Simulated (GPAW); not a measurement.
# HfGe (P-6m2) in GPAW: convergence with k mesh

Aim: find how far k mesh must go before the results for HfGe settle, at PBE. This setting moves, with any that are tied to it; all else stays.

Everything below comes from runs of GPAW 26.7.0. Logs are shortened: lines on timing, memory, paths and dates and some standing lists are left out, and cuts for length are marked. The log counts tension as positive stress, the text compression.

## 1. The crystal as given

It takes space group P-6m2 (No. 187, hexagonal). The conventional cell has a = 3.934 Å, b = 3.934 Å, c = 3.510 Å, α = 90.00°, β = 90.00°, γ = 120.00°. Hf (site symmetry -6m2) is surrounded by 3 Ge at 2.27 Å. Around Ge (site symmetry -6m2) lie 3 Hf at 2.27 Å.

The cell was built by a generator and needn't be a form met in nature.

## 2. With k mesh 2 × 2 × 2

Contents of run.py:

```python
from ase.dft.bandgap import bandgap
from ase.io import read, write
from ase.units import GPa
from gpaw import GPAW, PW, setup_paths

setup_paths.insert(0, '.')

atoms = read('HfGe.xyz')

calc = GPAW(mode=PW(600),
            xc='PBE',
            kpts={'size': (2, 2, 2), 'gamma': True},
            occupations={'name': 'fermi-dirac', 'width': 0.05},
            setups={'Ge': 'jth', 'Hf': 'jth'},
            nbands=-10,
            convergence={'density': 1e-05, 'energy': 1e-05},
            maxiter=100,
            txt='gpaw.txt')
atoms.calc = calc
energy = atoms.get_potential_energy()
forces = atoms.get_forces()
stress = atoms.get_stress()
calc.write('gs.gpw')
write('result.traj', atoms)
print(f'Energy: {energy:.6f} eV')
print('Forces (eV/A):')
print(forces.round(4))
print('Stress (GPa):', (stress / GPa).round(3))
print('Fermi level:', round(calc.get_fermi_level(), 4), 'eV')
print(f'Gap: {bandgap(calc)[0]:.4f} eV, direct: {bandgap(calc, direct=True)[0]:.4f} eV')
```

Contents of HfGe.xyz:

```xyz
2
Lattice="3.9335093854 0.0000000000 0.0000000000 -1.9667546927 3.4065190538 0.0000000000 0.0000000000 0.0000000000 3.5096193900" Properties=species:S:1:pos:R:3 pbc="T T T"
Hf     0.0000000000      0.0000000000      1.7548096950
Ge    -0.0000000002      2.2710127026      1.7548096950
```

Potentials or basis: JTH PAW 2.0, PBE, pw.

Run with:

```bash
$ OMP_NUM_THREADS=1 python run.py
```

Wall time 5.4 s (1 thread of Arm Neoverse V1, shared host); peak memory 0.15 GiB.

Results:

```
Free energy            : -6.6007 eV
Pressure               : 40.2 GPa
Band gap on the k mesh : none (metal or under the smearing width)
```

## 3. With k mesh 3 × 3 × 3

Changes to run.py since step 2:

```diff
@@ -11,3 +11,3 @@
             xc='PBE',
-            kpts={'size': (2, 2, 2), 'gamma': True},
+            kpts={'size': (3, 3, 3), 'gamma': True},
             occupations={'name': 'fermi-dirac', 'width': 0.05},
```

HfGe.xyz is that of step 2.

Potentials or basis: JTH PAW 2.0, PBE, pw.

Run with:

```bash
$ OMP_NUM_THREADS=1 python run.py
```

Wall time 6.4 s (1 thread of Arm Neoverse V1, shared host); peak memory 0.15 GiB.

Results:

```yaml
Free_energy: -7.4804 eV
Pressure: 37.5 GPa
Band_gap_on_the_k_mesh: 0.55 eV, direct
```

## 4. With k mesh 4 × 4 × 4

Changes to run.py since step 3:

```diff
@@ -11,3 +11,3 @@
             xc='PBE',
-            kpts={'size': (3, 3, 3), 'gamma': True},
+            kpts={'size': (4, 4, 4), 'gamma': True},
             occupations={'name': 'fermi-dirac', 'width': 0.05},
```

HfGe.xyz is that of step 3.

Run with:

```bash
$ OMP_NUM_THREADS=1 python run.py
```

It took 10 s on 1 thread of Arm Neoverse V1, shared host; peak memory 0.15 GiB.

Results (log left out):

- Free energy: -7.1656 eV
- Pressure: 37.7 GPa
- Band gap on the k mesh: none (metal or under the smearing width)

## 5. With k mesh 5 × 5 × 5

Changes to run.py since step 4:

```diff
@@ -11,3 +11,3 @@
             xc='PBE',
-            kpts={'size': (4, 4, 4), 'gamma': True},
+            kpts={'size': (5, 5, 5), 'gamma': True},
             occupations={'name': 'fermi-dirac', 'width': 0.05},
```

HfGe.xyz is that of step 4.

Run with:

```bash
$ OMP_NUM_THREADS=1 python run.py
```

Run time: 13 s. Hardware: 1 thread of Arm Neoverse V1, shared host; peak memory 0.16 GiB.

Results (log left out):

| Property | Result |
| --- | --- |
| Free energy | -7.1660 eV |
| Pressure | 38.4 GPa |
| Band gap on the k mesh | 0.07 eV, indirect (least direct gap 0.38 eV) |

## 6. With k mesh 6 × 6 × 6

Changes to run.py since step 5:

```diff
@@ -11,3 +11,3 @@
             xc='PBE',
-            kpts={'size': (5, 5, 5), 'gamma': True},
+            kpts={'size': (6, 6, 6), 'gamma': True},
             occupations={'name': 'fermi-dirac', 'width': 0.05},
```

HfGe.xyz is that of step 5.

Potentials or basis: JTH PAW 2.0, PBE, pw.

Run with:

```bash
$ OMP_NUM_THREADS=1 python run.py
```

Run time: 20 s. Hardware: 1 thread of Arm Neoverse V1, shared host; peak memory 0.17 GiB.

Results (log left out):

```
Free energy            : -7.1683 eV
Pressure               : 37.6 GPa
Band gap on the k mesh : none (metal or under the smearing width)
```

## 7. With k mesh 7 × 7 × 7

Changes to run.py since step 6:

```diff
@@ -11,3 +11,3 @@
             xc='PBE',
-            kpts={'size': (6, 6, 6), 'gamma': True},
+            kpts={'size': (7, 7, 7), 'gamma': True},
             occupations={'name': 'fermi-dirac', 'width': 0.05},
```

HfGe.xyz is that of step 6.

Run with:

```bash
$ OMP_NUM_THREADS=1 python run.py
```

Wall time 24 s (1 thread of Arm Neoverse V1, shared host); peak memory 0.17 GiB.

The run converged. Its results:

- Free energy: -7.1554 eV
- Pressure: 38.2 GPa
- Band gap on the k mesh: none (metal or under the smearing width)

## 8. With k mesh 9 × 9 × 8

Changes to run.py since step 7:

```diff
@@ -11,3 +11,3 @@
             xc='PBE',
-            kpts={'size': (7, 7, 7), 'gamma': True},
+            kpts={'size': (9, 9, 8), 'gamma': True},
             occupations={'name': 'fermi-dirac', 'width': 0.05},
```

HfGe.xyz is that of step 7.

Run with:

```bash
$ OMP_NUM_THREADS=1 python run.py
```

It took 40 s on 1 thread of Arm Neoverse V1, shared host; peak memory 0.19 GiB.

Results (log left out):

* Free energy: -7.1610 eV
* Pressure: 38.0 GPa
* Band gap on the k mesh: none (metal or under the smearing width)

## 9. With k mesh 10 × 10 × 10

Changes to run.py since step 8:

```diff
@@ -11,3 +11,3 @@
             xc='PBE',
-            kpts={'size': (9, 9, 8), 'gamma': True},
+            kpts={'size': (10, 10, 10), 'gamma': True},
             occupations={'name': 'fermi-dirac', 'width': 0.05},
```

HfGe.xyz is that of step 8.

Potentials or basis: JTH PAW 2.0, PBE, pw.

Run with:

```bash
$ OMP_NUM_THREADS=1 python run.py
```

gpaw.txt:

```text
__  _  _
 | _ |_)|_||  |
 |__||  | ||/\| - 26.7.0

Input parameters:
  mode=PW(ecut=600.0),
  convergence={'density': 1e-05, 'energy': 1e-05},
  kpts=MonkhorstPack(size=(10, 10, 10), gamma=True),
  maxiter=100,
  nbands=-10,
  occupations=Occupations(name='fermi-dirac', width=0.05),
  setups={'Ge': 'jth', 'Hf': 'jth'},
  xc=XC(name='PBE')

Diagonalizing LCAO Hamiltonian
Converting LCAO to pw mode

         Ge
       Hf

Atoms  # Å, Bohr magnetons
|   | symbol |         x |        y |        z |    initial magnetic moments |
|---|--------|-----------|----------|----------|-----------------------------|
| 0 |     Hf |  0.000000 | 0.000000 | 1.754810 | ( 0.0000,  0.0000,  0.0000) |
| 1 |     Ge | -0.000000 | 2.271013 | 1.754810 | ( 0.0000,  0.0000,  0.0000) |

Unit cell  # Å
| periodic |         x |        y |        z |  lengths |     angles |
|----------|-----------|----------|----------|----------|------------|
|      yes |  3.933509 | 0.000000 | 0.000000 | 3.933509 |  90.000000 |
|      yes | -1.966755 | 3.406519 | 0.000000 | 3.933509 |  90.000000 |
|      yes |  0.000000 | 0.000000 | 3.509619 | 3.509619 | 120.000000 |

Number of symmetries: 12
Symmetry operations  # r_c * U_cc + t_c -> r_c
|    | kind |            matrix            |
|----|------|------------------------------|
|  0 |  σ   |  1, 1, 0,  0,-1, 0,  0, 0, 1 |
|  1 |  C2  |  1, 1, 0,  0,-1, 0,  0, 0,-1 |
|  2 |  E   |  1, 0, 0,  0, 1, 0,  0, 0, 1 |
|  3 |  σ   |  1, 0, 0,  0, 1, 0,  0, 0,-1 |
|  4 |  C3  |  0, 1, 0, -1,-1, 0,  0, 0, 1 |
|  5 |  S3  |  0, 1, 0, -1,-1, 0,  0, 0,-1 |
|  6 |  σ   |  0,-1, 0, -1, 0, 0,  0, 0, 1 |
|  7 |  C2  |  0,-1, 0, -1, 0, 0,  0, 0,-1 |
|  8 |  σ   | -1, 0, 0,  1, 1, 0,  0, 0, 1 |
|  9 |  C2  | -1, 0, 0,  1, 1, 0,  0, 0,-1 |
| 10 |  C3  | -1,-1, 0,  1, 0, 0,  0, 0, 1 |
| 11 |  S3  | -1,-1, 0,  1, 0, 0,  0, 0,-1 |

BZ-sampling:
  Number of BZ points: 1000
  Number of IBZ points: 84

  Monkhorst-Pack size: [10, 10, 10]
  Monkhorst-Pack shift: [0.05, 0.05, 0.05]

K-points  # in reciprocal-cell coordinates
|     |                                coordinates |     weight |
|-----|--------------------------------------------|------------|
|   0 | (  0.00000000,   0.00000000,   0.00000000) | 0.00100000 |
|   1 | (  0.00000000,   0.00000000,   0.10000000) | 0.00200000 |
|   2 | (  0.00000000,   0.00000000,   0.20000000) | 0.00200000 |
|   3 | (  0.00000000,   0.00000000,   0.30000000) | 0.00200000 |
|   4 | (  0.00000000,   0.00000000,   0.40000000) | 0.00200000 |
|   5 | (  0.00000000,   0.00000000,   0.50000000) | 0.00100000 |
|   6 | (  0.10000000,   0.00000000,   0.00000000) | 0.00600000 |
|   7 | (  0.10000000,   0.00000000,   0.10000000) | 0.01200000 |
|   8 | (  0.10000000,   0.00000000,   0.20000000) | 0.01200000 |
|   9 | (  0.10000000,   0.00000000,   0.30000000) | 0.01200000 |
| ... |                                            |            |
|  83 | (  0.50000000,   0.50000000,   0.50000000) | 0.00300000 |

Plane wave coefficients: 1596
Cutoff: 600.0 eV

Spin-components: 1 (collinear spins)
Bands:           23
Projectors:      12
Spin-degeneracy: 2
Datatype:        complex128

Parallelization:
  kpt:    1
  domain: 1
  band:   1

Density:
  Valence electrons: 26.0
  Components: 1
  Grid points: [24 24 20]
  Charge: 0.0  # |e|

Potential:
  Grid points: [24 24 20]

species:
  Hf:
    name:    Hafnium
    Z:       72.0
    valence: 12
    core:    60
    charge:  0.0  # [|e|]
    compensation charges:
      type: sinc
      rc: 1.28  # [Å]
      lmax: 2
    cutoffs:
      filter: 1.28  # [Å]
      core: 4.10  # [Å]
    projectors
    | kind |    occ | energy [eV] | rcut [Å] |
    |------|--------|-------------|----------|
    |   5s |  2.000 |     -67.016 |    1.168 |
    |   6s |  2.000 |      -5.108 |    1.168 |
    |   5p |  6.000 |     -35.574 |    1.276 |
    |   6p |  0.000 |      -1.396 |    1.276 |
    |   5d |  2.000 |      -2.689 |    1.168 |
    |    d |        |       4.082 |    1.168 |

    Using partial waves for Hf as LCAO basis

  Ge:
    name:    Germanium
    Z:       32.0
    valence: 14
    core:    18
    charge:  0.0  # [|e|]
    compensation charges:
      type: sinc
      rc: 1.06  # [Å]
      lmax: 2
    cutoffs:
      filter: 1.22  # [Å]
      core: 2.00  # [Å]
    projectors
    | kind |    occ | energy [eV] | rcut [Å] |
    |------|--------|-------------|----------|
    |   4s |  2.000 |     -11.731 |    1.114 |
    |    s |        |      40.817 |    1.114 |
    |   4p |  2.000 |      -3.895 |    1.220 |
    |    p |        |      47.620 |    1.220 |
    |   3d | 10.000 |     -29.311 |    1.012 |
    |    d |        |      40.817 |    1.012 |

    Using partial waves for Ge as LCAO basis

Reference energy: -467411.345849  # eV

eigensolver:
  PPCG
  Converge bands: occupied
  niter=2

density mixing:
  MSR1-Mixer
  Pratt-step length: 0.05
  Maximum mixing coefficient: 0.75
  Old densities: 10
  SVD Regularization: 0.005
  Good broyden scale: 1.0
  Trust region scale: 1.0
  Backstep threshold: 4.0
  History deletion threshold: 6.0
  Fourier metric: weight=20.0, sigma=0.015

occupation numbers:
  Fermi-Dirac:
    width: 0.0500  # eV

poisson solver:
  ecut: 4800.0  # eV

xc functional:
  name: PBE with 2 nearest neighbor stencil

convergence criteria:
- Maximum integral of absolute [dens]ity change: 1e-05 electrons / valence electron
- Maximum [total energy] change in last 3 cyles: 1e-05 eV / valence electron
- Maximum integral of absolute [eigenst]ate change: 4e-08 eV^2 / valence electron
maximum number of iterations: 100

SCF iterations
|iter     | |      energy | eigst |  dens |
|---------|-|-------------|-------|-------|
|iter:   1| |   -7.901518 | -0.18 |       |
|iter:   2| |   -7.745055 | -2.03 | -1.13 |
|iter:   3| |   -7.155691 | -1.27 | -1.18 |
|iter:   4| |   -7.153856 | -2.92 | -1.98 |
|iter:   5| |   -7.153649 | -3.88 | -2.33 |
|iter:   6| |   -7.153693c| -5.22 | -3.29 |
|iter:   7| |   -7.153680c| -6.33 | -3.80 |
|iter:   8| |   -7.153682c| -7.62c| -4.49 |
|iter:   9| |   -7.153682c| -7.92c| -5.03c|

Converged in 9 steps
Energy contributions relative to reference atoms: (reference = -467411.345849)

Energy contributions:
  Kinetic:          56.424674
  Coulomb:         -46.882121
  Zero:              0.097051
  External:          0.000000
  Xc:              -16.786291
  Entropy:          -0.013989
  Spinorbit:         0.000000
  ----------------------------
  Free energy:      -7.160676
  Extrapolated:     -7.153682

dipole moment: (-15.526624, -24.020304, 0.018899)  # |e|*Ang

Fermi level: 4.251
Eigenvalues  # (at kpt = [0.000, 0.000, 0.000])
| band index |      eig [eV] | occ [0-2] |
|------------|---------------|-----------|
|          0 |       -57.564 |     2.000 |
|        ... |               |           |
|          5 |       -19.568 |     2.000 |
|          6 |       -19.568 |     2.000 |
|          7 |       -19.474 |     2.000 |
|          8 |       -19.474 |     2.000 |
|          9 |        -5.889 |     2.000 |
|         10 |         1.687 |     2.000 |
[... 8 lines left out ...]
|         19 |        13.930 |     0.000 |
|         20 |        16.743 |     0.000 |
|        ... |               |           |
|         22 |        19.474 |     0.000 |

No gap
No difference between direct/indirect transitions

Forces  # eV/Ang
|       x |       y |       z |
|---------|---------|---------|
| 0.00000 | 0.00000 | 0.00000 |  # Hf   0
| 0.00000 | 0.00000 | 0.00000 |  # Ge   1

Stress tensor  # eV/Ang^3
|         x |         y |        z |
|-----------|-----------|----------|
| -0.380368 |  0.000000 | 0.000000 |
|  0.000000 | -0.380368 | 0.000000 |
|  0.000000 |  0.000000 | 0.049631 |

# Writing to gs.gpw (mode='')
```

Run time: 55 s. Hardware: 1 thread of Arm Neoverse V1, shared host; peak memory 0.21 GiB.

Results:

```yaml
Free_energy: -7.1607 eV
Pressure: 38.0 GPa
Band_gap_on_the_k_mesh: none (metal or under the smearing width)
```

## 10. The series at a glance

| k mesh | energy less the tightest run, at zero smearing (meV/atom) | pressure (GPa) | gap on the mesh (eV) | SCF cycles | CPU time (s) | peak memory (GiB) |
| --- | --- | --- | --- | --- | --- | --- |
| 2 × 2 × 2 | 283.81 | 40.18 | 0.000 | 9 | 5.4 | 0.15 |
| 3 × 3 × 3 | -163.26 | 37.54 | 0.549 | 9 | 6.4 | 0.15 |
| 4 × 4 × 4 | -1.43 | 37.73 | 0.000 | 10 | 10 | 0.15 |
| 5 × 5 × 5 | -2.31 | 38.44 | 0.068 | 10 | 13 | 0.16 |
| 6 × 6 × 6 | -2.97 | 37.61 | 0.000 | 10 | 20 | 0.17 |
| 7 × 7 × 7 | 3.44 | 38.18 | 0.000 | 10 | 23 | 0.17 |
| 9 × 9 × 8 | 0.22 | 38.01 | 0.000 | 9 | 37 | 0.19 |
| 10 × 10 × 10 | 0.00 | 37.98 | 0.000 | 9 | 52 | 0.21 |

Against the tightest run, the energy stays within 1 meV/atom from 9 × 9 × 8 on; the pressure stays within 0.1 GPa from 9 × 9 × 8 on; the gap on the mesh stays within 0.01 eV from 6 × 6 × 6 on. Meshes of other sizes hit other points, so gaps and Fermi surfaces needn't settle smoothly. The tightest run that finished is the yardstick and may itself not be fully converged.

Caveats: the program truncates these outside data sets; the pressure on the cell as given is tens of GPa.
